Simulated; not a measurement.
# Si4B5F: from a guess to a relaxed structure, part 2 of 4

Where does this trial cell of Si4B5F go when cell and atoms are let free?

DFT PBE, scalar-relativistic, plane waves, PAW. Earlier steps stand in the parts before.

## 4. Coarse relaxation

input.yaml reads:

```yaml
crystal:
  lattice:
    - [4.74457738, 0.0, 0.0]
    - [0.0, 4.74457738, 0.0]
    - [0.0, 0.0, 5.11230438]
  atoms:
    - { symbol: Si, position: [0.69205043, 0.69205043, 0.46202347] }
    - { symbol: Si, position: [0.30794957, 0.30794957, 0.46202347] }
    - { symbol: Si, position: [0.30794957, 0.69205043, 0.46202347] }
    - { symbol: Si, position: [0.69205043, 0.30794957, 0.46202347] }
    - { symbol: B, position: [0.28199113, 0.5, 0.75124161] }
    - { symbol: B, position: [0.71800887, 0.5, 0.75124161] }
    - { symbol: B, position: [0.5, 0.28199113, 0.75124161] }
    - { symbol: B, position: [0.5, 0.71800887, 0.75124161] }
    - { symbol: B, position: [0.0, 0.0, 0.04428306] }
    - { symbol: F, position: [0.0, 0.0, 0.78174277] }
basis:
  ecutwfc: 420
kpoints:
  mp_grid: { grid: [4, 4, 4] }
hamiltonian:
  xc: pbe
scf:
  occupations: { method: gaussian, width: 0.1 }
  lower_state_search: "off"
output:
  forces: true
  stress: true
  eigenvalues: true
relax:
  adjacent_minimum: "off"
  f_tol: 0.04
  max_steps: 70
  cell: { stress_tol: 0.4 }
```

Launch:

```console
$ dft run input.yaml --threads 1 --pin off --max-ram 2560MiB --backend cpu --events-out ev --progress --plain --runs-dir out
```

Log:

```text
Warning: RAYON_NUM_THREADS=1 ignored (pool sized by the plan → 1); use --threads N
Engine: dft, x86_64-unknown-linux-gnu
Pseudopotentials: kind: paw
Pseudopotential: Si, paw, valence charge 4, recommended cutoff 420 eV (normal), Si.paw
Pseudopotential: B, paw, valence charge 3, recommended cutoff 420 eV (normal), B.paw
Pseudopotential: F, paw, valence charge 7, recommended cutoff 420 eV (normal), F.paw
Functional definition: PBE
  parameter kappa = 0.804
  parameter beta = 0.06672455060314922
  exchange = pbe_x(kappa = kappa, mu = beta*pi^2/3)
  correlation = pbe_c(beta = beta)
Crystal: 10 atoms, lattice volume = 115.083 Å³
Basis set: ecut = 420 eV, 2249 PW (Γ), exchange–correlation on 64×64×72 points (8 copies of the dense FFT grid, shifted against one another)
Bands: 29, of which v1, the nominal top of the filled ones, is band 19 counted from 1 (18 counted from 0)
Symmetry: 8 space group operations
Space group: P4mm (ITA 99), of the structure as read, at distance tolerance 4.9e-5 Å
k-points: 18 of 64 (time reversal used)
Non-local potential: Si, projectors of the file, l = 0: 2, l = 1: 2, l = 2: 2
Non-local potential: B, projectors of the file, l = 0: 2, l = 1: 2, l = 2: 1
Non-local potential: F, projectors of the file, l = 0: 2, l = 1: 2, l = 2: 1
PAW form: soft (Blöchl's): semilocal exchange-correlation on the pseudo side does not see the compensation charge
PAW one-centre angular grid: Si, 110 points (default); XC on 64 Gauss nodes
PAW one-centre angular grid: B, 110 points (default); XC on 64 Gauss nodes
PAW one-centre angular grid: F, 110 points (default); XC on 64 Gauss nodes
Initial density: superposition of atomic densities (neutral atoms: chi_scale 0, normalization atom), corrected by the library's trained network
Initial wavefunctions: pseudopotential atomic-orbital guess
Functional: x = pbe(κ = 0.804, μ = 0.2195149727645171), c = pbe(β = 0.06672455060314922)
SCF iter   1: F=—  HF=-4100.132702 eV  |F-HF|=—  |Δ(HF+E_count)|=         —  Δρ=1.93e-2  dr2=8.98e-1  ethr=1.77e-3  ⟨swp⟩=9.3  Hψ=3450  notcnv=0  defer=5
preconditioner: auto → Kerker (q_TF=auto, 2.268 Å⁻¹)  [metal: Δε(μ)=0.042 eV  Ē_g=9.959 eV  σ=0.100 eV  W_gap=0.23  n_scr=26 (ndim 8)  ℏωp=20.8 eV  f_vac=0.000  D(μ)=3.95/eV (n_scr^D=28)]
SCF iter   2: F=—  HF=-4099.996179 eV  |F-HF|=—  |Δ(HF+E_count)|=   1.37e-1  Δρ=9.75e-3  dr2=1.80e-1  ethr=1.77e-3  ⟨swp⟩=2.0  Hψ=745  notcnv=0  defer=23
SCF iter   3: F=—  HF=-4099.962571 eV  |F-HF|=—  |Δ(HF+E_count)|=   3.36e-2  Δρ=3.89e-3  dr2=3.62e-2  ethr=4.74e-4  ⟨swp⟩=2.3  Hψ=758  notcnv=0  defer=28
SCF iter   4: F=—  HF=-4099.956325 eV  |F-HF|=—  |Δ(HF+E_count)|=   6.25e-3  Δρ=1.92e-3  dr2=4.40e-3  ethr=9.53e-5  ⟨swp⟩=2.1  Hψ=749  notcnv=0  defer=28
SCF iter   5: F=—  HF=-4099.956016 eV  |F-HF|=—  |Δ(HF+E_count)|=   3.09e-4  Δρ=8.53e-4  dr2=9.67e-4  ethr=1.16e-5  ⟨swp⟩=2.1  Hψ=791  notcnv=0  defer=29
SCF iter   6: F=—  HF=-4099.956135 eV  |F-HF|=—  |Δ(HF+E_count)|=   1.19e-4  Δρ=1.77e-4  dr2=4.86e-5  ethr=2.55e-6  ⟨swp⟩=2.0  Hψ=739  notcnv=0  defer=29
SCF iter   7: F=—  HF=-4099.956115 eV  |F-HF|=—  |Δ(HF+E_count)|=   2.03e-5  Δρ=5.32e-5  dr2=4.58e-6  ethr=1.28e-7  ⟨swp⟩=2.0  Hψ=772  notcnv=0  defer=31
SCF iter   8: F=—  HF=-4099.956119 eV  |F-HF|=—  |Δ(HF+E_count)|=   4.60e-6  Δρ=1.21e-5  dr2=2.34e-7  ethr=1.21e-8  ⟨swp⟩=2.1  Hψ=752  notcnv=0  defer=31
SCF iter   9: F=-4099.956119 eV  HF=-4099.956119 eV  |F-HF|=2.98e-9  |Δ(HF+E_count)|=   1.69e-7  Δρ=3.05e-6  dr2=2.23e-8  ethr=2.63e-10  ⟨swp⟩=11.7  Hψ=2552  notcnv=0
SCF 1 converged in 9 iterations: F = -4099.956119 eV  dr2 = 2.23e-8
relax step   1: F+E_penalty+E_count = -4099.95611945 eV  Δ(F+E_penalty+E_count) = +0.000e0 eV  max|allowed force component| = 1.610e1 eV/Å  Δτ_max = 0.0000 Å  P = +87.748 GPa  Ω = 115.083 Å³  (9 SCF iters, dr2 threshold 1.00e-7 eV, accepted)
[... from here on, the SCF cycles and remarks between the steps are left out ...]
relax step   2: F+E_penalty+E_count = -4114.58016353 eV  Δ(F+E_penalty+E_count) = -1.462e1 eV  max|allowed force component| = 6.517e0 eV/Å  Δτ_max = 0.1918 Å  P = +41.961 GPa  Ω = 115.079 Å³  energy of the carried Pulay correction = +5.010e-6 eV  (8 SCF iters, dr2 threshold 1.00e-6 eV, accepted)
relax step   3: F+E_penalty+E_count = -4120.22367025 eV  Δ(F+E_penalty+E_count) = -5.644e0 eV  max|allowed force component| = 2.787e0 eV/Å  Δτ_max = 0.1945 Å  P = +17.794 GPa  Ω = 117.868 Å³  energy of the carried Pulay correction = -3.650e-3 eV  (8 SCF iters, dr2 threshold 1.00e-6 eV, accepted)
relax step   4: F+E_penalty+E_count = -4122.41286339 eV  Δ(F+E_penalty+E_count) = -2.189e0 eV  max|allowed force component| = 1.533e0 eV/Å  Δτ_max = 0.1985 Å  P = +7.694 GPa  Ω = 119.054 Å³  energy of the carried Pulay correction = -5.178e-3 eV  (8 SCF iters, dr2 threshold 1.00e-6 eV, accepted)
relax step   5: F+E_penalty+E_count = -4123.08821643 eV  Δ(F+E_penalty+E_count) = -6.754e-1 eV  max|allowed force component| = 1.043e0 eV/Å  Δτ_max = 0.1947 Å  P = +3.314 GPa  Ω = 122.895 Å³  energy of the carried Pulay correction = -1.002e-2 eV  (8 SCF iters, dr2 threshold 1.00e-6 eV, accepted)
relax step   6: F+E_penalty+E_count = -4123.51697387 eV  Δ(F+E_penalty+E_count) = -4.288e-1 eV  max|allowed force component| = 6.527e-1 eV/Å  Δτ_max = 0.0860 Å  P = +2.666 GPa  Ω = 123.989 Å³  energy of the carried Pulay correction = -1.137e-2 eV  (7 SCF iters, dr2 threshold 1.00e-6 eV, accepted)
relax step   7: F+E_penalty+E_count = -4123.74222144 eV  Δ(F+E_penalty+E_count) = -2.252e-1 eV  max|allowed force component| = 3.405e-1 eV/Å  Δτ_max = 0.1455 Å  P = +2.961 GPa  Ω = 127.746 Å³  energy of the carried Pulay correction = -1.592e-2 eV  (7 SCF iters, dr2 threshold 1.00e-6 eV, accepted)
relax step   8: F+E_penalty+E_count = -4123.85275058 eV  Δ(F+E_penalty+E_count) = -1.105e-1 eV  max|allowed force component| = 7.348e-1 eV/Å  Δτ_max = 0.1167 Å  P = -0.485 GPa  Ω = 132.178 Å³  energy of the carried Pulay correction = -2.111e-2 eV  (8 SCF iters, dr2 threshold 1.00e-6 eV, accepted)
relax step   9: F+E_penalty+E_count = -4123.87505333 eV  Δ(F+E_penalty+E_count) = -2.230e-2 eV  max|allowed force component| = 5.241e-1 eV/Å  Δτ_max = 0.0600 Å  P = -0.231 GPa  Ω = 132.417 Å³  energy of the carried Pulay correction = -2.138e-2 eV  (7 SCF iters, dr2 threshold 1.00e-6 eV, accepted)
relax step  10: F+E_penalty+E_count = -4123.88531913 eV  Δ(F+E_penalty+E_count) = -1.027e-2 eV  max|allowed force component| = 9.029e-2 eV/Å  Δτ_max = 0.0382 Å  P = -0.523 GPa  Ω = 131.773 Å³  energy of the carried Pulay correction = -2.064e-2 eV  (6 SCF iters, dr2 threshold 1.00e-6 eV, accepted)
relax step  11: F+E_penalty+E_count = -4123.88888655 eV  Δ(F+E_penalty+E_count) = -3.567e-3 eV  max|allowed force component| = 7.167e-2 eV/Å  Δτ_max = 0.0127 Å  P = +0.189 GPa  Ω = 130.266 Å³  energy of the carried Pulay correction = -1.889e-2 eV  (6 SCF iters, dr2 threshold 8.88e-7 eV, accepted)
relax step  12: F+E_penalty+E_count = -4123.89128367 eV  Δ(F+E_penalty+E_count) = -2.397e-3 eV  max|allowed force component| = 1.861e-2 eV/Å  Δτ_max = 0.0138 Å  P = +0.050 GPa  Ω = 129.654 Å³  energy of the carried Pulay correction = -1.818e-2 eV  (6 SCF iters, dr2 threshold 3.21e-7 eV, accepted)
relax step  13: F+E_penalty+E_count = -4123.93195736 eV  Δ(F+E_penalty+E_count) = -4.067e-2 eV  max|allowed force component| = 1.672e-2 eV/Å  Δτ_max = 0.0000 Å  P = +0.483 GPa  Ω = 129.654 Å³  stress off target by 7.16e-1 GPa  SCF on the basis re-selected at this cell (its energy is not comparable with the rows above)  (5 SCF iters)
relax step  14: F+E_penalty+E_count = -4123.94099017 eV  Δ(F+E_penalty+E_count) = -9.033e-3 eV  max|allowed force component| = 2.525e-2 eV/Å  Δτ_max = 0.0502 Å  P = +0.130 GPa  Ω = 132.959 Å³  energy of the carried Pulay correction = -3.467e-3 eV  (7 SCF iters, dr2 threshold 1.00e-6 eV, accepted)
relax step  15: F+E_penalty+E_count = -4123.94812420 eV  Δ(F+E_penalty+E_count) = -7.134e-3 eV  max|allowed force component| = 1.854e-1 eV/Å  Δτ_max = 0.0892 Å  P = +0.419 GPa  Ω = 138.076 Å³  energy of the carried Pulay correction = -1.041e-2 eV  (10 SCF iters, accepted)
relax step  16: F+E_penalty+E_count = -4123.94909784 eV  Δ(F+E_penalty+E_count) = -9.736e-4 eV  max|allowed force component| = 7.850e-2 eV/Å  Δτ_max = 0.0632 Å  P = +0.238 GPa  Ω = 142.819 Å³  energy of the carried Pulay correction = -1.895e-2 eV  (7 SCF iters, dr2 threshold 1.00e-6 eV, accepted)
relax step  17: F+E_penalty+E_count = -4123.95019085 eV  Δ(F+E_penalty+E_count) = -1.093e-3 eV  max|allowed force component| = 5.355e-2 eV/Å  Δτ_max = 0.0043 Å  P = -0.129 GPa  Ω = 143.124 Å³  energy of the carried Pulay correction = -1.958e-2 eV  (6 SCF iters, dr2 threshold 6.26e-7 eV, accepted)
relax step  18: F+E_penalty+E_count = -4123.95107580 eV  Δ(F+E_penalty+E_count) = -8.849e-4 eV  max|allowed force component| = 2.422e-2 eV/Å  Δτ_max = 0.0035 Å  P = +0.156 GPa  Ω = 142.859 Å³  energy of the carried Pulay correction = -1.891e-2 eV  (6 SCF iters, dr2 threshold 1.79e-7 eV, accepted)
relax step  19: F+E_penalty+E_count = -4123.99343971 eV  Δ(F+E_penalty+E_count) = -4.236e-2 eV  max|allowed force component| = 4.184e-2 eV/Å  Δτ_max = 0.0000 Å  P = +0.333 GPa  Ω = 142.859 Å³  stress off target by 7.11e-1 GPa  SCF on the basis re-selected at this cell (its energy is not comparable with the rows above)  (6 SCF iters)
relax step  20: F+E_penalty+E_count = -4124.00239018 eV  Δ(F+E_penalty+E_count) = -8.950e-3 eV  max|allowed force component| = 2.455e-2 eV/Å  Δτ_max = 0.0379 Å  P = +0.172 GPa  Ω = 145.717 Å³  energy of the carried Pulay correction = -2.700e-3 eV  (6 SCF iters, dr2 threshold 1.00e-6 eV, accepted)
relax step  21: F+E_penalty+E_count = -4124.00863995 eV  Δ(F+E_penalty+E_count) = -6.250e-3 eV  max|allowed force component| = 8.496e-2 eV/Å  Δτ_max = 0.0641 Å  P = +0.311 GPa  Ω = 150.533 Å³  energy of the carried Pulay correction = -8.401e-3 eV  (7 SCF iters, dr2 threshold 6.02e-7 eV, accepted)
relax step  22: F+E_penalty+E_count = -4124.00785317 eV  Δ(F+E_penalty+E_count) = +7.868e-4 eV  max|allowed force component| = 8.710e-2 eV/Å  Δτ_max = 0.0273 Å  P = +0.128 GPa  Ω = 153.242 Å³  energy of the carried Pulay correction = -1.245e-2 eV  (6 SCF iters, dr2 threshold 6.99e-7 eV, accepted)
relax step  23: F+E_penalty+E_count = -4124.00528171 eV  Δ(F+E_penalty+E_count) = +2.571e-3 eV  max|allowed force component| = 4.316e-2 eV/Å  Δτ_max = 0.0190 Å  P = +0.135 GPa  Ω = 155.688 Å³  energy of the carried Pulay correction = -1.647e-2 eV  (7 SCF iters, dr2 threshold 4.74e-7 eV, accepted)
relax step  24: F+E_penalty+E_count = -4123.95975278 eV  Δ(F+E_penalty+E_count) = +4.553e-2 eV  max|allowed force component| = 5.805e-1 eV/Å  Δτ_max = 0.0703 Å  P = -0.582 GPa  Ω = 155.206 Å³  energy of the carried Pulay correction = -1.573e-2 eV  (8 SCF iters, dr2 threshold 1.16e-7 eV, rejected (line search))
relax step  25: F+E_penalty+E_count = -4124.00862342 eV  Δ(F+E_penalty+E_count) = -3.342e-3 eV  max|allowed force component| = 1.478e-2 eV/Å  Δτ_max = 0.0198 Å  P = -0.186 GPa  Ω = 155.058 Å³  energy of the carried Pulay correction = -1.540e-2 eV  (9 SCF iters, accepted)
relax step  26: F+E_penalty+E_count = -4124.01309734 eV  Δ(F+E_penalty+E_count) = -4.474e-3 eV  max|allowed force component| = 7.617e-2 eV/Å  Δτ_max = 0.0244 Å  P = +0.090 GPa  Ω = 152.590 Å³  energy of the carried Pulay correction = -1.117e-2 eV  (8 SCF iters, accepted)
relax step  27: F+E_penalty+E_count = -4124.01336417 eV  Δ(F+E_penalty+E_count) = -2.668e-4 eV  max|allowed force component| = 1.064e-2 eV/Å  Δτ_max = 0.0035 Å  P = +0.023 GPa  Ω = 152.997 Å³  energy of the carried Pulay correction = -1.183e-2 eV  (5 SCF iters, dr2 threshold 3.63e-7 eV, accepted)
relax step  28: F+E_penalty+E_count = -4124.03488184 eV  Δ(F+E_penalty+E_count) = -2.152e-2 eV  max|allowed force component| = 7.875e-3 eV/Å  Δτ_max = 0.0000 Å  P = +0.082 GPa  Ω = 152.997 Å³  stress off target by 3.49e-1 GPa  SCF on the basis re-selected at this cell (its energy is not comparable with the rows above)  (5 SCF iters)
basis re-selected at this cell: Δ(F+E_penalty+E_count) = -2.152e-2 eV, ΔP = +0.059 GPa vs the last step (what re-selecting the basis moved, of the pressure what is left beyond the Pulay correction that the steps carried, after the strain that the cell walked since its last selection, with what the two solves' SCF thresholds leave and, on support functions, any second-order correction that the steps lacked; it is no measure of the basis error at this ecutwfc). The dense FFT grid was sized anew with the basis: this SCF ran on 32×32×48 points, the steps before it on 32×32×45, so part of this shift can come from that change (see relax.cell in the input reference). This SCF's stress stands 3.49e-1 GPa from its target on what of the cell is left free (relax.cell.stress_tol is 4.00e-1 GPa) and its largest allowed force component is 7.87e-3 eV/Å (relax.f_tol is 4.00e-2 eV/Å): within both
SCF converged after 5 iterations
Free energy (F): -4124.034882 eV
Harris-Foulkes:  -4124.034882 eV  (|F-HF|=3.01e-9)
Internal energy: -4124.017271 eV  (E = F + TS)
E sigma→0 (E₀):  -4124.026076 eV
Entropy (-TS):   -0.017611 eV (-1.761 meV/atom)
Fermi energy:    4.974125 eV
--- Per-component energies (eV) ---
  E_band       = -80.077299
  E_kinetic    = 600.769033
  E_local      = -1438.192904  (includes V_loc(G=0)·N_el)
  E_nonlocal   = 237.104690
  E_hartree    = 542.324779
  E_xc         = -457.857609
  E_vxc        = -475.574946  (∫ρ·V_xc dr)
  E_paw        = -2644.125787  (= ΣΔE_a)
  E_vpaw       = -88.834290  (= ΣTr[D̂ρ^β])
  E_aug_tail   = 0.002073  (compensation charges beyond the density's cutoff)
  E_ewald      = -964.041546
  E_smearing   = -0.017611  (= −TS)
  E_closure    = 0.000000  (closes the sum)
  Σ components = -4124.034882   (vs F -4124.034882, Δ=0.00e0)
--- Forces (eV/Å), atoms counted from 1 ---
  atom   1  Si     0.00608732     0.00608732    -0.00468954
  atom   2  Si    -0.00608732    -0.00608732    -0.00468954
  atom   3  Si    -0.00608732     0.00608732    -0.00468954
  atom   4  Si     0.00608732    -0.00608732    -0.00468954
  atom   5  B     -0.00248113    -0.00000000     0.00276599
  atom   6  B      0.00248113     0.00000000     0.00276599
  atom   7  B      0.00000000    -0.00248113     0.00276599
  atom   8  B      0.00000000     0.00248113     0.00276599
  atom   9  B     -0.00000000     0.00000000    -0.00027557
  atom  10  F     -0.00000000     0.00000000     0.00786419
  max |Σ_I F_I| component: 1.06e-4 eV/Å
--- Stress (GPa, compression-positive) ---
       -0.051145       0.000000      -0.000000
        0.000000      -0.051145       0.000000
       -0.000000       0.000000       0.349284
  P = ⅓ Tr σ = 0.0823 GPa (0.823 kbar)
--- Band table (eV; the first three rows and the last of 18) ---
  k-point 0: bands = ["-20.9096", "-9.6953", "-5.8894", "-3.9301", "-3.9301", "-3.4769", "-3.3069", "-2.4613", "-1.7804", "-1.7804", "0.0291", "0.4038", "0.4038", "1.4242", "1.4423", "2.1930", "2.4008", "2.4008", "5.9019", "6.0748", "6.0748", "6.2851", "6.5056", "7.0428", "7.6548", "7.6548", "8.9982", "10.8010", "10.8010"]
[... 3 lines left out ...]
--- Relaxed structure (25 steps of the walk, 24 accepted, 3 SCFs on fresh bases) ---
  F+E_penalty+E_count = -4124.03488184 eV   max|allowed force component| = 7.875e-3 eV/Å   (the final SCF, on the basis selected at the relaxed cell)
  cell:  # Å, volume = 152.9973 Å³
    - [4.733516900901294, -4.696497598006361e-35, -5.260077309767125e-33]
    - [-4.226847838205725e-34, 4.733516900901294, 0.0]
    - [-5.667757972125452e-33, 0.0, 6.828350105523099]
  atoms:
    - { symbol: Si, position: [0.7406663980998959, 0.7406663980998959, 0.4154340116974575] }
    - { symbol: Si, position: [0.2593336019001043, 0.2593336019001043, 0.4154340116974575] }
    - { symbol: Si, position: [0.2593336019001043, 0.7406663980998959, 0.4154340116974575] }
    - { symbol: Si, position: [0.7406663980998959, 0.2593336019001043, 0.4154340116974575] }
    - { symbol: B, position: [0.20278521585599063, 0.5, 0.6819480888532611] }
    - { symbol: B, position: [0.7972147841440097, 0.5, 0.6819480888532611] }
    - { symbol: B, position: [0.5, 0.20278521585599063, 0.6819480888532611] }
    - { symbol: B, position: [0.5, 0.7972147841440097, 0.6819480888532611] }
    - { symbol: B, position: [3.1991954602277855e-20, 2.376545199026609e-19, 0.24353246151409896] }
    - { symbol: F, position: [3.1991954602276765e-20, 2.376545199026609e-19, 1.0460252862830262] }
```

It took 2.1 min on 1 thread of INTEL XEON PLATINUM 8581C at 2.10GHz (Emerald Rapids), shared host; peak memory 0.44 GiB.

Step by step:

```
step  E - E(step 1) (eV/cell)  largest force component (eV/Å)  pressure (GPa)  volume (Å³)
   1                   0.0000                         16.1038           87.75       115.08
   2                 -14.6240                          6.5166           41.96       115.08
   3                 -20.2676                          2.7868           17.79       117.87
   4                 -22.4567                          1.5327            7.69       119.05
   5                 -23.1321                          1.0427            3.31       122.89
   6                 -23.5609                          0.6527            2.67       123.99
   7                 -23.7861                          0.3405            2.96       127.75
   8                 -23.8966                          0.7348           -0.48       132.18
   9                 -23.9189                          0.5241           -0.23       132.42
  10                 -23.9292                          0.0903           -0.52       131.77
  11                 -23.9328                          0.0717            0.19       130.27
  12                 -23.9352                          0.0186            0.05       129.65
  13                 -23.9758                          0.0167            0.48       129.65
  14                 -23.9849                          0.0253            0.13       132.96
  15                 -23.9920                          0.1854            0.42       138.08
  16                 -23.9930                          0.0785            0.24       142.82
  17                 -23.9941                          0.0535           -0.13       143.12
  18                 -23.9950                          0.0242            0.16       142.86
  19                 -24.0373                          0.0418            0.33       142.86
  20                 -24.0463                          0.0245            0.17       145.72
  21                 -24.0525                          0.0850            0.31       150.53
  22                 -24.0517                          0.0871            0.13       153.24
  23                 -24.0492                          0.0432            0.13       155.69
  24                 -24.0036                          0.5805           -0.58       155.21
  25                 -24.0525                          0.0148           -0.19       155.06
  26                 -24.0570                          0.0762            0.09       152.59
  27                 -24.0572                          0.0106            0.02       153.00
  28                 -24.0788                          0.0079            0.08       153.00
```

Step 1 is the start. Steps 13, 19, 28 each repeat the geometry before them on a plane-wave basis chosen anew, so the energy can jump there without any move. Step 24 was tried and not accepted. The walk judges its steps with a correction for the finite basis (Pulay term) that this column leaves out, so accepted steps can climb here and lower ones be refused.

|  | before | after | change |
| --- | --- | --- | --- |
| a (Å) | 4.745 | 4.734 | -0.2 % |
| b (Å) | 4.745 | 4.734 | -0.2 % |
| c (Å) | 5.112 | 6.828 | +33.6 % |
| volume (Å³/atom) | 11.51 | 15.30 | +32.9 % |
| shortest distance (Å) | 1.342 | 1.349 | +0.5 % |
| space group (0.01 Å) | P4mm | P4mm | same |

The end holds layers, chains or molecules that no bond joins, and this functional has no dispersion term, so the space between them comes out too large.

Forces and stress were held to the start's 8 operations: a distortion of lower symmetry was not tested.

(Continued in part 3 of 4.)
